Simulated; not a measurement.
# ThN (PbO type): response to moved atoms and strain

Aim: move atoms of ThN (PbO type) or strain its cell, and read the forces, the stress and the rise in energy. This structure was made by substitution into a known type, so it needn't be the compound's stable form.

Program: an electronic-structure code. Level of theory: DFT LDA, scalar-relativistic, plane waves, PAW. These are calculated values, not measurements.

1 further run of the same task is left out (it didn't finish).

### 1 The structure to begin with

Symmetry: P4/nmm, No. 129, tetragonal system. The conventional cell has a = 4.087 Å, b = 4.087 Å, c = 5.819 Å, α = 90.00°, β = 90.00°, γ = 90.00°. Around Th (site symmetry 4mm) lie 4 N at 2.32 Å. N (site symmetry -4m2) has 4 Th at 2.32 Å as nearest neighbours.

Coordinates:

```
CELL_PARAMETERS angstrom
4.08666 0.00000 0.00000
0.00000 4.08666 0.00000
0.00000 0.00000 5.81857
ATOMIC_POSITIONS crystal
Th 0.50000 0.00000 0.18852
Th 0.00000 0.50000 0.81148
N 0.00000 0.00000 0.00000
N 0.50000 0.50000 0.00000
```

An earlier run at LDA left this cell at 24.294 Å³/atom and 0.01 GPa (8×8×6 mesh).

The changes: atom 3 (N) moved 0.12 Å along y; strain e4 = -0.01, atoms carried along.

### 2 Atom 3 (N) moved 0.12 Å along y

Contents of input.yaml:

```yaml
crystal:
  lattice:
    - [4.0866613378, 0.0, 0.0]
    - [0.0, 4.0866613378, 0.0]
    - [0.0, 0.0, 5.8185709441]
  atoms:
    - { symbol: Th, position: [0.5, 0.0, 0.1885159859] }
    - { symbol: Th, position: [0.0, 0.5, 0.8114840141] }
    - { symbol: "N", position: [0.0, 0.029363823, 0.0] }
    - { symbol: "N", position: [0.5, 0.5, 0.0] }
basis:
  ecutwfc: 420
  ecutrho_ratio: 4
kpoints:
  mp_grid: { grid: [8, 8, 6] }
hamiltonian:
  xc: lda
scf:
  occupations: { method: gaussian, width: 0.05 }
output:
  forces: true
  stress: true
  eigenvalues: true
  write_density: true
  write_potential: true
  elf: true
  volumetric_format: npy
```

On the command line:

```sh
$ dft run input.yaml --threads 4 --pin off --max-ram 4096MiB --backend cpu --events-out ev --progress --plain --runs-dir out
```

Standard output, cut to the lines that bear on the results:

```text
Warning: RAYON_NUM_THREADS=4 ignored (pool sized by the plan → 4); use --threads N
[...]
Pseudopotentials: kind: paw
Pseudopotential: Th, paw, valence charge 12, recommended cutoff 420 eV (normal), Th.paw
Pseudopotential: N, paw, valence charge 5, recommended cutoff 420 eV (normal), N.paw
Functional definition: SPW92
[...]
Crystal: 4 atoms, lattice volume = 97.175 Å³
Basis set: ecut = 420 eV, 1891 PW (Γ)
Bands: 21, of which v1, the nominal top of the filled ones, is band 17 counted from 1 (16 counted from 0)
Symmetry: 2 space group operations
Space group: Pm (ITA 6), of the structure as read, at distance tolerance 4.6e-5 Å
k-points: 130 of 384 (time reversal used)
[...]
SCF iter   1: F=—  HF=-26497.973859 eV  |F-HF|=—  |Δ(HF+E_count)|=         —  Δρ=6.17e-3  dr2=3.06e-2  ethr=1.77e-3  ⟨swp⟩=5.9  Hψ=13809  notcnv=0
[...]
SCF iter   8: F=-26497.969812 eV  HF=-26497.969812 eV  |F-HF|=1.73e-8  |Δ(HF+E_count)|=   5.70e-8  Δρ=4.00e-6  dr2=3.99e-8  ethr=2.94e-10  ⟨swp⟩=11.0  Hψ=22980  notcnv=0
[...]
SCF converged after 8 iterations
Free energy (F): -26497.969812 eV
[...]
E sigma→0 (E₀):  -26497.966480 eV
Entropy (-TS):   -0.006665 eV (-1.666 meV/atom)
Fermi energy:    10.989410 eV
[...]
--- Forces (eV/Å), atoms counted from 1 ---
  atom   1  Th     0.00000000     0.35911512    -0.04328347
  atom   2  Th     0.00000000     0.52772623    -0.13928555
  atom   3  N      0.00000000    -1.25509231     0.16057127
  atom   4  N      0.00000000     0.36824536     0.02201250
[...]
--- Stress (GPa, compression-positive) ---
        0.199887       0.000000       0.000000
        0.000000       0.577283      -0.250023
        0.000000      -0.250023       0.202159
  P = ⅓ Tr σ = 0.3264 GPa (3.264 kbar)
--- Band table (eV; the first three rows and the last of 130) ---
  k-point 0: bands = ["-28.4322", "-28.2516", "-7.9558", "-6.8442", "-6.8169", "-6.0210", "-5.9759", "-5.9176", "-3.1480", "-1.4290", "5.6318", "6.5559", "7.0695", "7.1040", "8.1952", "8.1981", "9.2754", "12.0915", "12.3187", "12.7484", "13.2165"]
[...]
```

Wall time 19 s (4 threads of Arm Neoverse N1, shared host); peak memory 0.51 GiB.

Result: volume 24.294 Å³/atom, pressure 0.33 GPa, no gap.

Forces on the atoms, as numbers:

```
atom  x (eV/Å)  y (eV/Å)  z (eV/Å)
 Th1     0.000     0.359    -0.043
 Th2     0.000     0.528    -0.139
  N3     0.000    -1.255     0.161
  N4     0.000     0.368     0.022
```

Density in a lattice plane of the grid's cell (edges 4.09 and 5.82 Å, at 0.000 of the third edge), which holds Th and N.

Ten even steps from '0' (0.03 e/Å³) to '9' (3.61 e/Å³):
```
8741000000000147
4321000000000123
1100000000000001
0000000000000000
0000000000000000
0000000000000000
0000000000000000
0000000000000000
0000000000000000
0000000000000000
0000000000000000
0000000000000000
0000011222110000
0000123444321000
0000134323431000
0000233212332000
1111233222332111
4321134444431123
8742112333211247
9952101111101259
```
Columns run along the first of these edges and rows up along the second, over one cell in 16 and 20 even steps from the bottom left corner. Atoms in the plane (fractional): Th at (0.50, 0.19), N at (0.00, 0.00).

ELF in the same plane.

Ten even steps from ' ' (0.02) to '@' (0.86):
```
==##@@@@++::....::....::++@@@@##
@@@@@@%%++::          ::++%%@@@@
%%%%##**==::          ::==**##%%
++++==--::..          ..::--==++
::::..........................::
      ......::::--::::......    
......::::--==========--::::....
::------====++======++====------
++++++++====----::----====++++++
****++==--::..........::--==++**
++==--::..................::--==
::::......::--======--::......::
....  ..--**%%%%%%%%%%**--..  ..
      ::**%%@@@@%%@@@@%%**::    
::....::##@@##--..--##@@##::....
++==::::##%%==      ==%%##::::==
%%##++--**%%**..  ..**%%**--++##
@@@@%%====##%%##**##%%##====%%@@
++##@@##==++%%@@@@@@%%++==##@@##
  ==%%%%++::==**%%**==::++%%%%==
```
Columns run along the first of these edges and rows up along the second, over one cell in 16 and 20 even steps from the bottom left corner. Atoms in the plane (fractional): Th at (0.50, 0.19), N at (0.00, 0.00).

Both are smooth fields of the valence electrons: close to the nuclei they are not physical.

Outside the cores ELF peaks at 0.83 beside N, off the lines to its neighbours, 0.7 Å from N; 0.83 in the shell around N, 0.7 Å from N; 0.57 between the atoms, 2.6 Å from Th.

### 3 Strain e4 = -0.01, atoms carried along

Contents of input.yaml:

```yaml
crystal:
  lattice:
    - [4.0866613378, 0.0, 0.0]
    - [0.0, 4.0866613378, -0.0204333067]
    - [0.0, -0.0290928547, 5.8185709441]
  atoms:
    - { symbol: Th, position: [0.5, 0.0, 0.1885159859] }
    - { symbol: Th, position: [0.0, 0.5, 0.8114840141] }
    - { symbol: "N", position: [0.0, 0.0, 0.0] }
    - { symbol: "N", position: [0.5, 0.5, 0.0] }
basis:
  ecutwfc: 420
  ecutrho_ratio: 4
kpoints:
  mp_grid: { grid: [8, 8, 6] }
hamiltonian:
  xc: lda
scf:
  occupations: { method: gaussian, width: 0.05 }
output:
  forces: true
  stress: true
  eigenvalues: true
```

On the command line:

```sh
$ dft run input.yaml --threads 4 --pin off --max-ram 4096MiB --backend cpu --events-out ev --progress --plain --runs-dir out
```

Standard output, cut to the lines that bear on the results:

```text
Warning: RAYON_NUM_THREADS=4 ignored (pool sized by the plan → 4); use --threads N
[...]
[... 4 set-up lines as earlier in the session ...]
[...]
Crystal: 4 atoms, lattice volume = 97.172 Å³
Basis set: ecut = 420 eV, 1895 PW (Γ)
Bands: 21, of which v1, the nominal top of the filled ones, is band 17 counted from 1 (16 counted from 0)
Symmetry: 4 space group operations
Space group: P21/m (ITA 11), of the structure as read, at distance tolerance 4.6e-5 Å
k-points: 130 of 384
[...]
SCF iter   1: F=—  HF=-26498.046506 eV  |F-HF|=—  |Δ(HF+E_count)|=         —  Δρ=6.12e-3  dr2=2.99e-2  ethr=1.77e-3  ⟨swp⟩=5.8  Hψ=13772  notcnv=0
[...]
SCF iter   7: F=-26498.042540 eV  HF=-26498.042540 eV  |F-HF|=1.73e-8  |Δ(HF+E_count)|=   8.45e-9  Δρ=4.95e-6  dr2=4.87e-8  ethr=2.94e-10  ⟨swp⟩=9.4  Hψ=13896  notcnv=0
[...]
SCF converged after 7 iterations
Free energy (F): -26498.042540 eV
[...]
E sigma→0 (E₀):  -26498.038866 eV
Entropy (-TS):   -0.007348 eV (-1.837 meV/atom)
Fermi energy:    10.990770 eV
[...]
--- Forces (eV/Å), atoms counted from 1 ---
  atom   1  Th     0.00000000     0.13051337     0.00317611
  atom   2  Th     0.00000000    -0.13051337    -0.00317611
  atom   3  N      0.00000000     0.00748558     0.00076789
  atom   4  N      0.00000000    -0.00748558    -0.00076789
[...]
--- Stress (GPa, compression-positive) ---
        0.021733       0.000000       0.000000
        0.000000       0.009273       0.454570
        0.000000       0.454570       0.034796
  P = ⅓ Tr σ = 0.0219 GPa (0.219 kbar)
--- Band table (eV; the first three rows and the last of 130) ---
  k-point 0: bands = ["-28.4378", "-28.2621", "-7.9238", "-6.8243", "-6.8233", "-5.9898", "-5.9876", "-5.9336", "-3.1957", "-1.4643", "5.6371", "6.5496", "7.0943", "7.0964", "8.1960", "8.1967", "9.2770", "12.0845", "12.3069", "12.7714", "13.2123"]
[...]
```

Run time: 9.1 s. Hardware: 4 threads of Arm Neoverse N1, shared host; peak memory 0.52 GiB.

This gives: volume 24.293 Å³/atom, pressure 0.02 GPa, a metal on this mesh.

Forces on the atoms, as numbers:

```
atom  x (eV/Å)  y (eV/Å)  z (eV/Å)
 Th1     0.000     0.131     0.003
 Th2     0.000    -0.131    -0.003
  N3     0.000     0.007     0.001
  N4     0.000    -0.007    -0.001
```

### 4 Results

| change | change of free energy (meV/atom) | largest force (eV/Å) | largest change of stress (GPa) |
| --- | --- | --- | --- |
| atom 3 (N) moved 0.12 Å along y | 18.53 | 1.265 | 0.57 |
| strain e4 = -0.01, atoms carried along | 0.34 | 0.131 | 0.45 |

Moving atom 3 by 0.12 Å meets a restoring force of 1.255 eV/Å along the move, a force constant of about 10.5 eV/Å². The strain e4 = -0.01 changes that stress component by +0.45 GPa (compression positive), a ratio of 45 GPa; that is a secant over a finite strain with the atoms carried along, not the elastic constant. No change lowers the energy by more than 0.5 meV/atom; other distortions weren't tried. Spin–orbit coupling is left out, though the cell holds Th; in elements this heavy it can shift levels and gaps by tenths of an eV. No dispersion term is included, so distances between weakly bound layers or units are the least certain numbers.
